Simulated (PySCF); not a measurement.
# C₅H₆F₃N: a tour of settings

Which settings matter for C₅H₆F₃N (`[H]/N=C\C=C\CC(F)(F)F`), and how do bad ones show?

Programs: PySCF 2.14.0, with density-fitted response routines of our own. Each step states its level of theory. These are calculated values for one molecule, in the gas phase or a continuum, unless marked as measured. Atoms are numbered from 0 throughout.

## (1) The molecule as given

15 atoms, charge 0, multiplicity 1; geometry from: GFN2-xTB.

Bonds of the start (Å): N0–C1 1.26, C1–C2 1.46, C2–C3 1.33, C3–C4 1.50, C4–C5 1.52, C5–F6 1.34, C5–F7 1.34, C5–F8 1.34, N0–H9 1.02, C1–H10 1.09, C2–H11 1.08, C3–H12 1.08, C4–H13 1.09, C4–H14 1.09.

## (2) Excited states and response: BP86/def2-SVPD in acetone

Job settings and geometry (Å):

```
{"job": {"kind": "uv", "xc": "BP86", "basis": "def2-SVPD", "solvent": "acetone", "nstates": 3, "ntriplets": 5, "tda": true}, "charge": 0, "multiplicity": 1}
N      3.514064     0.532782     0.175724
C      2.385145     0.645328    -0.369706
C      1.192453    -0.151527    -0.106934
C      0.042902     0.038593    -0.748425
C     -1.196458    -0.766983    -0.512162
C     -2.333577     0.124180    -0.039274
F     -2.630637     1.087887    -0.921583
F     -3.462929    -0.573813     0.158971
F     -2.054595     0.735261     1.119679
H      3.578042    -0.202553     0.880497
H      2.287578     1.420742    -1.124524
H      1.286195    -0.928883     0.642808
H     -0.045040     0.821675    -1.490276
H     -1.528990    -1.240460    -1.440165
H     -1.038568    -1.534239     0.247803
```

With the program's defaults for keys left out, this is: TDA BP86/def2-SVPD, vertical, IEF-PCM acetone (non-equilibrium linear response), core orbitals frozen in the response.

The run is started by

```console
OMP_NUM_THREADS=1 python probes_run.py task.json out
```

This one command runs all jobs of the session in turn.

What it wrote:

```text
coarse grid: 13472 points
cycle   1  E = -547.7807544365  dE =  1.134e+00  |g| = 9.032e-01  |ddm| = 6.906e+00
cycle   2  E = -547.4148200017  dE =  3.659e-01  |g| = 1.700e+00  |ddm| = 5.499e+00
cycle   3  E = -547.9234754277  dE = -5.087e-01  |g| = 2.265e-01  |ddm| = 4.338e+00
cycle   4  E = -547.9345512620  dE = -1.108e-02  |g| = 1.069e-01  |ddm| = 5.616e-01
cycle   5  E = -547.9371584026  dE = -2.607e-03  |g| = 3.710e-02  |ddm| = 3.548e-01
cycle   6  E = -547.9374571890  dE = -2.988e-04  |g| = 5.131e-03  |ddm| = 8.685e-02
cycle   7  E = -547.9374614700  dE = -4.281e-06  |g| = 2.140e-03  |ddm| = 1.266e-02
final grid: 134080 points
cycle   8  E = -548.0324055076  dE = -7.949e-05  |g| = 7.356e-03  |ddm| = 2.839e-01
cycle   9  E = -548.0323677524  dE =  3.776e-05  |g| = 1.465e-02  |ddm| = 4.496e-02
cycle  10  E = -548.0324168649  dE = -4.911e-05  |g| = 2.311e-03  |ddm| = 3.202e-02
cycle  11  E = -548.0324182319  dE = -1.367e-06  |g| = 3.604e-04  |ddm| = 4.278e-03
cycle  12  E = -548.0324182434  dE = -1.153e-08  |g| = 2.750e-04  |ddm| = 1.347e-03
cycle  13  E = -548.0324182605  dE = -1.713e-08  |g| = 7.212e-05  |ddm| = 7.723e-04
cycle  14  E = -548.0324182618  dE = -1.239e-09  |g| = 2.216e-05  |ddm| = 1.197e-04
cycle  15  E = -548.0324182619  dE = -9.811e-11  |g| = 5.894e-06  |ddm| = 3.761e-05
converged SCF energy = -548.0324182619

Static polarisability (au): isotropic 103.312, principal 71.837 88.051 150.048

Singlet excitations
state   eV       nm        f      main configurations
  1   4.1498    298.8   0.00343   H->L 0.99
  2   6.0500    204.9   0.92727   H-1->L 0.80
  3   6.5553    189.1   0.00347   H->L+1 0.95

Triplet excitations (Tamm-Dancoff, eV): 3.5419 3.5782 5.7036 6.2725 6.4598
```

It took 31 s on 1 thread of Arm Neoverse V1, shared host; peak memory 0.81 GiB.

The orbitals next to the gap, with their largest atomic shares:

| orbital | eV | atoms |
| --- | --- | --- |
| HOMO−3 | -9.13 | C3 22 %, C2 18 %, H12 12 % |
| HOMO−2 | -9.05 | C1 29 %, N0 27 %, C2 15 % |
| HOMO−1 | -6.79 | C3 28 %, C2 25 %, N0 21 % |
| HOMO | -6.32 | N0 62 %, C1 15 %, H9 9 % |
| LUMO | -2.46 | C3 26 %, N0 25 %, C1 19 % |
| LUMO+1 | 0.13 | C2 28 %, C1 27 %, N0 12 % |
| LUMO+2 | 0.61 | C5 15 %, C4 14 %, F8 10 % |

With each of the 3 states as a Gaussian band of 0.4 eV half-width at 1/e, the curve within the window shown has maxima at 205 nm (ε 38,000) L/(mol cm). Beyond the last state computed it falls off for lack of states. The curve at chosen wavelengths:

(nm, ε (L/mol/cm)): (181, 732), (188, 5813), (194, 17918), (201, 34230), (208, 35897), (215, 23044), (221, 11427), (228, 3705), (235, 915), (241, 232), (248, 41), (255, 11), (262, 17), (268, 33), (275, 62), (282, 94), (289, 122), (295, 136), (302, 137), (309, 124), (315, 105), (322, 80), (329, 56), (336, 37), (342, 25), (349, 15)

Further results of this job:

| property | computed |
| --- | --- |
| dipole moment (D) | 3.33 |
| polarisability (Å³) | 15.31 |
| HOMO–LUMO gap (eV) | 3.86 |
| −ε(HOMO) (eV) | 6.32 |

## (3) J couplings: PW91/6-31G

Settings changed since step 2:

```diff
@@ -1,2 +1,2 @@
-{"job": {"kind": "uv", "xc": "BP86", "basis": "def2-SVPD", "solvent": "acetone", "nstates": 3, "ntriplets": 5, "tda": true}, "charge": 0, "multiplicity": 1}
+{"job": {"kind": "j", "xc": "PW91", "basis": "6-31G"}, "charge": 0, "multiplicity": 1}
 N      3.514064     0.532782     0.175724
```

With the program's defaults for keys left out, this is: PW91/6-31G indirect spin-spin coupling, non-relativistic, gas phase.

What it wrote:

```text
coarse grid: 13472 points
cycle   1  E = -547.8955842519  dE =  1.401e+00  |g| = 1.034e+00  |ddm| = 3.904e+00
cycle   2  E = -547.2947614424  dE =  6.008e-01  |g| = 2.054e+00  |ddm| = 3.096e+00
cycle   3  E = -548.0869393374  dE = -7.922e-01  |g| = 3.345e-01  |ddm| = 2.183e+00
cycle   4  E = -548.1145811284  dE = -2.764e-02  |g| = 1.370e-01  |ddm| = 5.352e-01
cycle   5  E = -548.1192446095  dE = -4.663e-03  |g| = 4.149e-02  |ddm| = 1.878e-01
cycle   6  E = -548.1196243653  dE = -3.798e-04  |g| = 8.277e-03  |ddm| = 4.494e-02
cycle   7  E = -548.1196382194  dE = -1.385e-05  |g| = 3.274e-03  |ddm| = 1.067e-02
cycle   8  E = -548.1196406804  dE = -2.461e-06  |g| = 1.353e-03  |ddm| = 4.776e-03
final grid: 134080 points
cycle   9  E = -548.0739068147  dE = -3.604e-05  |g| = 1.325e-02  |ddm| = 4.588e-02
cycle  10  E = -548.0738475239  dE =  5.929e-05  |g| = 2.152e-02  |ddm| = 3.552e-02
cycle  11  E = -548.0739427148  dE = -9.519e-05  |g| = 3.320e-03  |ddm| = 2.241e-02
cycle  12  E = -548.0739454749  dE = -2.760e-06  |g| = 1.078e-03  |ddm| = 4.160e-03
cycle  13  E = -548.0739457827  dE = -3.078e-07  |g| = 1.945e-04  |ddm| = 1.422e-03
cycle  14  E = -548.0739457867  dE = -3.994e-09  |g| = 1.352e-04  |ddm| = 2.903e-04
cycle  15  E = -548.0739457912  dE = -4.557e-09  |g| = 2.241e-05  |ddm| = 1.702e-04
cycle  16  E = -548.0739457913  dE = -1.274e-10  |g| = 5.199e-06  |ddm| = 3.273e-05
converged SCF energy = -548.0739457913

Indirect spin-spin couplings (Hz)
  i      j    bonds     total        FC       PSO       DSO        SD
  0 N    9 H    1    -45.415   -45.206     0.115    -0.324         -
  0 N   10 H    2    -12.233   -13.832     1.389     0.209         -
  0 N   11 H    3     -0.932    -1.119     0.150     0.037         -
  0 N   12 H    4      0.740     0.803    -0.174     0.111         -
  0 N   13 H    5     -0.902    -0.994     0.010     0.082         -
  1 C    7 F    5      0.767     0.727     0.108    -0.165     0.097
  1 C    8 F    5     -0.170    -0.162    -0.012    -0.002     0.006
  1 C    9 H    2     -5.948    -2.676    -2.601    -0.670         -
  1 C   10 H    1    175.535   174.644    -0.164     1.056         -
  1 C   11 H    2      0.921     1.482    -0.375    -0.186         -
  1 C   12 H    3      7.610     7.564    -0.114     0.160         -
  1 C   13 H    4     -2.023    -1.911     0.064    -0.175         -
  1 C   14 H    4     -0.509    -0.455     0.091    -0.145         -
  2 C    6 F    4      0.369    -0.018     0.359    -0.146     0.175
  2 C    7 F    4      0.724     0.803     0.386    -0.214    -0.251
  2 C    9 H    3     12.852    12.722     0.054     0.076         -
  2 C   10 H    2     15.138    15.598    -0.254    -0.206         -
  2 C   11 H    1    155.602   154.345     0.181     1.075         -
  2 C   12 H    2     -2.495    -0.733    -1.444    -0.318         -
  2 C   13 H    3      7.335     7.570     0.037    -0.272         -
  2 C   14 H    3      4.769     4.949    -0.355     0.175         -
  3 C    6 F    3      0.080     0.606    -0.652     0.179    -0.053
  3 C    7 F    3      5.933     5.840     0.247    -0.261     0.108
  3 C    8 F    3     -1.111    -1.168    -0.253     0.175     0.134
  3 C    9 H    4     -1.939    -2.151     0.473    -0.261         -
  3 C   10 H    3      2.213     2.283    -0.180     0.110         -
  3 C   11 H    2     -4.062    -2.326    -1.410    -0.325         -
  3 C   12 H    1    163.281   162.125     0.025     1.130         -
  3 C   13 H    2     -9.039    -9.085     0.024     0.022         -
  3 C   14 H    2     -4.775    -4.530    -0.231    -0.013         -
  4 C    6 F    2     28.576    30.730    -3.211     0.104     0.954
  4 C    7 F    2     34.513    37.499    -3.768     0.105     0.677
  4 C    8 F    2     31.515    33.662    -3.176     0.112     0.917
  4 C    9 H    5      0.445     0.463     0.070    -0.088         -
  4 C   10 H    4     -0.474    -0.429     0.107    -0.152         -
  4 C   11 H    3      6.520     6.501    -0.134     0.152         -
  4 C   12 H    2      2.243     2.309    -0.016    -0.049         -
  4 C   13 H    1    155.020   153.004     0.829     1.187         -
  4 C   14 H    1    154.499   152.514     0.778     1.207         -
  5 C    6 F    1   -377.482  -354.806   -31.146     1.673     6.796
  5 C    7 F    1   -377.339  -355.056   -30.910     1.646     6.981
  5 C    8 F    1   -378.378  -354.423   -32.298     1.678     6.665
  5 C    9 H    6     -0.641    -0.608     0.029    -0.062         -
  5 C   10 H    5      0.222     0.203     0.045    -0.026         -
  5 C   11 H    4     -1.444    -1.523     0.057     0.023         -
  5 C   12 H    3      2.213     1.997    -0.046     0.261         -
  5 C   13 H    2     -6.831    -7.204    -0.021     0.394         -
  5 C   14 H    2     -4.379    -4.726    -0.044     0.392         -
  6 F    7 F    2     70.633    40.978   -22.024     0.121    51.559
  6 F    8 F    2     58.312    39.553   -31.040     0.181    49.617
  6 F    9 H    7     -0.345    -0.011     0.208    -0.512    -0.030
  6 F   11 H    5      0.303     0.676     0.601    -0.871    -0.104
  6 F   12 H    4      1.221     0.947    -0.976     1.368    -0.118
  6 F   13 H    3     -0.289    -0.487     0.324     0.272    -0.398
  6 F   14 H    3     16.004    17.647     0.177    -1.901     0.081
  7 F    8 F    2     63.773    40.353   -27.547     0.131    50.837
  7 F    9 H    7     -0.311    -0.032     0.199    -0.451    -0.027
  7 F   10 H    6     -0.404    -0.083     0.350    -0.683     0.012
  7 F   11 H    5      0.323     0.479     0.509    -0.536    -0.128
  7 F   12 H    4     -0.935    -0.111     0.403    -1.194    -0.032
  7 F   13 H    3     -1.516    -1.271    -0.064     0.328    -0.509
  7 F   14 H    3     -0.660    -0.478    -0.021     0.335    -0.496
  8 F    9 H    7     -0.175    -0.041    -0.049    -0.093     0.008
  8 F   11 H    5     -0.289    -0.149    -0.367     0.241    -0.014
  8 F   12 H    4      0.219     0.003     0.574    -0.195    -0.163
  8 F   13 H    3     16.549    18.270     0.125    -1.915     0.069
  8 F   14 H    3     -0.653    -0.742     0.197     0.310    -0.419
  9 H   10 H    3     24.883    28.469     0.540    -4.126         -
  9 H   11 H    4      0.204    -0.728    -0.768     1.699         -
  9 H   13 H    6     -1.358    -0.977     0.230    -0.611         -
 10 H   11 H    3      6.741     8.598     0.957    -2.815         -
 10 H   12 H    4      0.576    -0.557    -0.698     1.832         -
 10 H   14 H    5     -0.440     0.088     0.446    -0.974         -
 11 H   12 H    3     13.616    15.916     0.609    -2.909         -
 11 H   13 H    4     -3.000    -2.495     0.361    -0.866         -
 11 H   14 H    4      0.620    -0.548    -0.866     2.034         -
 12 H   13 H    3      4.100     4.055     0.130    -0.085         -
 12 H   14 H    3      9.571    11.095     0.969    -2.494         -
 13 H   14 H    2    -17.450   -16.842     0.941    -1.549         -
```

Run time: 20 s. Hardware: 1 thread of Arm Neoverse V1, shared host; peak memory 0.5 GiB.

The basis is not made for couplings: without tight functions at the nuclei these values are rough.

Beyond four bonds or across contacts, the largest of 1 Hz or more: H9–H13 -1.4 Hz.

A choice of the couplings up to four bonds, sorted by the number of bonds, with means over like pairs; isotopes 13C, 19F, 1H, 15N:

| pair | bonds | J (Hz) | Fermi contact (Hz) | dihedral (°) |
| --- | --- | --- | --- | --- |
| C5–F6 | 1 | -377.7 | -354.8 | – |
| C1–H10 | 1 | 175.5 | 174.6 | – |
| C3–H12 | 1 | 163.3 | 162.1 | – |
| C2–H11 | 1 | 155.6 | 154.3 | – |
| C4–H13 | 1 | 154.8 | 152.8 | – |
| N0–H9 | 1 | -45.4 | -45.2 | – |
| F6–F7 | 2 | 64.2 | 40.3 | – |
| C4–F6 | 2 | 31.5 | 34.0 | – |
| H13–H14 | 2 | -17.4 | -16.8 | – |
| C2–H10 | 2 | 15.1 | 15.6 | – |
| N0–H10 | 2 | -12.2 | -13.8 | – |
| C3–H13 | 2 | -6.9 | -6.8 | – |
| C1–H9 | 2 | -5.9 | -2.7 | – |
| C5–H13 | 2 | -5.6 | -6.0 | – |
| C3–H11 | 2 | -4.1 | -2.3 | – |
| H9–H10 | 3 | 24.9 | 28.5 | 180 |
| H11–H12 | 3 | 13.6 | 15.9 | 180 |
| C2–H9 | 3 | 12.9 | 12.7 | 0 |
| C1–H12 | 3 | 7.6 | 7.6 | -1 |
| H12–H13 | 3 | 6.8 | 7.6 | – |
| H10–H11 | 3 | 6.7 | 8.6 | 180 |
| C4–H11 | 3 | 6.5 | 6.5 | 0 |
| C2–H13 | 3 | 6.1 | 6.3 | – |
| F6–H13 | 3 | 4.9 | 5.5 | – |
| C3–H9 | 4 | -1.9 | -2.2 | – |
| C5–H11 | 4 | -1.4 | -1.5 | – |
| C1–H13 | 4 | -1.3 | -1.2 | – |
| H11–H13 | 4 | -1.2 | -1.5 | – |

Means hide unlike values in this fixed geometry: C3–H13 from -9.0 to -4.8 Hz; H12–H13 from 4.1 to 9.6 Hz; F6–H13 from -1.5 to 16.5 Hz. They hold only if the pairs exchange fast.

The spin-dipole term was solved for some atoms only; pairs without it lack that part.

The response was solved for the nuclei of F, H alone, so couplings that need other nuclei can be missing.

Quadrupole couplings from the field gradients of the same density:

| atom | isotope | eQq/h (MHz) | η |
| --- | --- | --- | --- |
| N0 | 14N | -4.496 | 0.23 |

## (4) J couplings: PBE0/cc-pVDZ

Settings changed since step 3:

```diff
@@ -1,2 +1,2 @@
-{"job": {"kind": "j", "xc": "PW91", "basis": "6-31G"}, "charge": 0, "multiplicity": 1}
+{"job": {"kind": "j", "xc": "PBE0", "basis": "cc-pVDZ", "scf": {"damp": 2.0, "max_cycle": 51}}, "charge": 0, "multiplicity": 1}
 N      3.514064     0.532782     0.175724
```

Method: PBE0/cc-pVDZ indirect spin-spin coupling, non-relativistic, gas phase.

What it wrote:

```text
damping 2.00 in the first 6 cycles
final grid: 134080 points
cycle   1  E = -547.6882761545  dE =  1.452e+00  |g| = 9.521e-01  |ddm| = 7.123e+00
cycle   2  E = -546.1962536122  dE =  1.492e+00  |g| = 2.867e+00  |ddm| = 2.808e+00
cycle   3  E = -527.2540908958  dE =  1.894e+01  |g| = 8.389e+00  |ddm| = 1.121e+01
cycle   4  E = -366.0673790805  dE =  1.612e+02  |g| = 1.605e+01  |ddm| = 5.479e+01
cycle   5  E = 130.2086962249  dE =  4.963e+02  |g| = 9.582e+00  |ddm| = 4.006e+02
cycle   6  E = -247.7874066112  dE = -3.780e+02  |g| = 1.519e+01  |ddm| = 4.376e+02
cycle   7  E = 6.6793735924  dE =  2.545e+02  |g| = 1.748e+01  |ddm| = 1.508e+02
cycle   8  E = -454.4869166237  dE = -4.612e+02  |g| = 1.317e+01  |ddm| = 1.375e+02
cycle   9  E = -501.0283041750  dE = -4.654e+01  |g| = 9.345e+00  |ddm| = 6.923e+01
cycle  10  E = -532.6136597836  dE = -3.159e+01  |g| = 4.995e+00  |ddm| = 4.051e+01
cycle  11  E = -522.1059375490  dE =  1.051e+01  |g| = 7.337e+00  |ddm| = 2.409e+01
cycle  12  E = -540.5520437423  dE = -1.845e+01  |g| = 4.179e+00  |ddm| = 1.863e+01
cycle  13  E = -546.5120051926  dE = -5.960e+00  |g| = 2.042e+00  |ddm| = 5.914e+00
cycle  14  E = -547.5658939299  dE = -1.054e+00  |g| = 9.580e-01  |ddm| = 2.870e+00
cycle  15  E = -547.8003623570  dE = -2.345e-01  |g| = 5.109e-01  |ddm| = 2.301e+00
cycle  16  E = -547.8391089901  dE = -3.875e-02  |g| = 2.642e-01  |ddm| = 1.090e+00
cycle  17  E = -547.8560178764  dE = -1.691e-02  |g| = 7.364e-02  |ddm| = 4.292e-01
cycle  18  E = -547.8572684279  dE = -1.251e-03  |g| = 1.335e-02  |ddm| = 1.218e-01
cycle  19  E = -547.8573026486  dE = -3.422e-05  |g| = 8.791e-03  |ddm| = 3.057e-02
cycle  20  E = -547.8573186777  dE = -1.603e-05  |g| = 3.168e-03  |ddm| = 1.343e-02
cycle  21  E = -547.8573207589  dE = -2.081e-06  |g| = 7.226e-04  |ddm| = 4.678e-03
cycle  22  E = -547.8573208503  dE = -9.142e-08  |g| = 3.185e-04  |ddm| = 1.179e-03
cycle  23  E = -547.8573208705  dE = -2.017e-08  |g| = 8.976e-05  |ddm| = 6.184e-04
cycle  24  E = -547.8573208719  dE = -1.473e-09  |g| = 2.975e-05  |ddm| = 1.649e-04
cycle  25  E = -547.8573208721  dE = -1.992e-10  |g| = 5.452e-06  |ddm| = 5.200e-05
converged SCF energy = -547.8573208721

Indirect spin-spin couplings (Hz)
  i      j    bonds     total        FC       PSO       DSO        SD
  0 N    9 H    1    -53.139   -52.520    -0.358    -0.261         -
  0 N   10 H    2     -8.927   -10.507     1.358     0.223         -
  0 N   11 H    3     -1.117    -1.229     0.061     0.051         -
  0 N   12 H    4      1.072     1.159    -0.203     0.115         -
  0 N   13 H    5     -1.287    -1.336    -0.036     0.085         -
  1 C    7 F    5      0.758     0.695     0.126    -0.170     0.108
  1 C    9 H    2     -6.521    -3.336    -2.451    -0.733         -
  1 C   10 H    1    160.636   160.220    -0.578     0.994         -
  1 C   11 H    2      1.736     2.267    -0.336    -0.195         -
  1 C   12 H    3      6.683     6.692    -0.169     0.160         -
  1 C   13 H    4     -2.688    -2.622     0.109    -0.175         -
  1 C   14 H    4     -0.438    -0.418     0.124    -0.144         -
  2 C    7 F    4      0.830     0.899     0.448    -0.224    -0.293
  2 C    9 H    3      9.743     9.668     0.013     0.062         -
  2 C   10 H    2     14.648    15.124    -0.259    -0.217         -
  2 C   11 H    1    149.186   148.351    -0.164     1.000         -
  2 C   12 H    2     -2.098    -0.299    -1.462    -0.337         -
  2 C   13 H    3      7.171     7.346     0.103    -0.279         -
  2 C   14 H    3      3.550     3.791    -0.410     0.169         -
  3 C    6 F    3      1.236     1.734    -0.592     0.166    -0.072
  3 C    7 F    3      9.560     9.513     0.248    -0.277     0.076
  3 C    8 F    3     -0.480    -0.530    -0.253     0.164     0.139
  3 C    9 H    4     -2.091    -2.407     0.585    -0.269         -
  3 C   10 H    3      1.971     2.105    -0.236     0.102         -
  3 C   11 H    2     -3.013    -1.251    -1.419    -0.343         -
  3 C   12 H    1    151.898   151.165    -0.320     1.053         -
  3 C   13 H    2     -8.213    -8.197    -0.028     0.013         -
  3 C   14 H    2     -2.905    -2.616    -0.266    -0.023         -
  4 C    6 F    2     26.767    29.195    -3.347     0.069     0.850
  4 C    7 F    2     35.553    38.834    -3.937     0.071     0.586
  4 C    8 F    2     28.823    31.203    -3.284     0.078     0.825
  4 C    9 H    5      0.554     0.545     0.099    -0.090         -
  4 C   10 H    4     -0.448    -0.421     0.126    -0.153         -
  4 C   11 H    3      5.150     5.183    -0.182     0.149         -
  4 C   12 H    2      2.149     2.282    -0.074    -0.059         -
  4 C   13 H    1    145.305   143.701     0.483     1.120         -
  4 C   14 H    1    143.415   141.859     0.411     1.144         -
  5 C    6 F    1   -253.397  -234.091   -27.943     1.523     7.114
  5 C    7 F    1   -252.126  -233.384   -27.583     1.499     7.341
  5 C    8 F    1   -254.367  -233.865   -28.984     1.527     6.955
  5 C    9 H    6     -0.732    -0.716     0.047    -0.063         -
  5 C   10 H    5      0.334     0.321     0.038    -0.025         -
  5 C   11 H    4     -1.489    -1.543     0.030     0.024         -
  5 C   12 H    3      2.138     2.021    -0.145     0.262         -
  5 C   13 H    2     -5.563    -5.740    -0.215     0.391         -
  5 C   14 H    2     -3.063    -3.228    -0.225     0.390         -
  6 F    7 F    2    130.920    99.494   -14.594    -0.191    46.211
  6 F    8 F    2    124.136   101.624   -21.837    -0.135    44.483
  6 F   11 H    5      0.508     0.723     0.796    -0.909    -0.102
  6 F   12 H    4      0.620     0.437    -1.068     1.353    -0.103
  6 F   13 H    3      0.187    -0.109     0.509     0.173    -0.386
  6 F   14 H    3     16.034    17.536     0.527    -2.003    -0.025
  7 F    8 F    2    126.039    99.954   -19.320    -0.183    45.588
  7 F    9 H    7     -0.244    -0.042     0.316    -0.471    -0.047
  7 F   10 H    6     -0.233    -0.035     0.489    -0.709     0.023
  7 F   11 H    5      0.153     0.280     0.587    -0.570    -0.144
  7 F   12 H    4     -0.399     0.271     0.586    -1.257     0.002
  7 F   13 H    3     -0.902    -0.649     0.025     0.232    -0.510
  7 F   14 H    3     -0.098     0.086     0.067     0.240    -0.491
  8 F   11 H    5     -0.152    -0.031    -0.320     0.229    -0.029
  8 F   12 H    4      0.227    -0.106     0.739    -0.251    -0.154
  8 F   13 H    3     16.442    18.013     0.490    -2.019    -0.041
  8 F   14 H    3     -0.172    -0.421     0.439     0.214    -0.404
  9 H   10 H    3     18.661    20.795     2.104    -4.238         -
  9 H   11 H    4     -0.347    -0.871    -1.153     1.677         -
  9 H   12 H    5      0.468     0.823     0.929    -1.285         -
  9 H   13 H    6     -1.264    -1.076     0.437    -0.625         -
 10 H   11 H    3      5.007     6.104     1.768    -2.865         -
 10 H   13 H    5      0.334     0.470     0.448    -0.583         -
 10 H   14 H    5     -0.231     0.051     0.706    -0.988         -
 11 H   12 H    3     10.135    11.624     1.478    -2.967         -
 11 H   13 H    4     -2.698    -2.442     0.638    -0.894         -
 11 H   14 H    4      0.266    -0.405    -1.362     2.033         -
 12 H   13 H    3      3.386     3.259     0.261    -0.134         -
 12 H   14 H    3      7.197     8.075     1.665    -2.543         -
 13 H   14 H    2    -12.077   -11.909     1.515    -1.683         -
```

It took 51 s on 1 thread of Arm Neoverse V1, shared host; peak memory 0.81 GiB.

Despite a damping factor outside the range 0 to 1, the SCF converged in 25 cycles.

The basis is not made for couplings: without tight functions at the nuclei these values are rough.

This run: J(C5,F6) -253.3 Hz, J(C1,H10) 160.6 Hz, J(C3,H12) 151.9 Hz (means over like pairs).

(Part 1 of 2 ends here.)
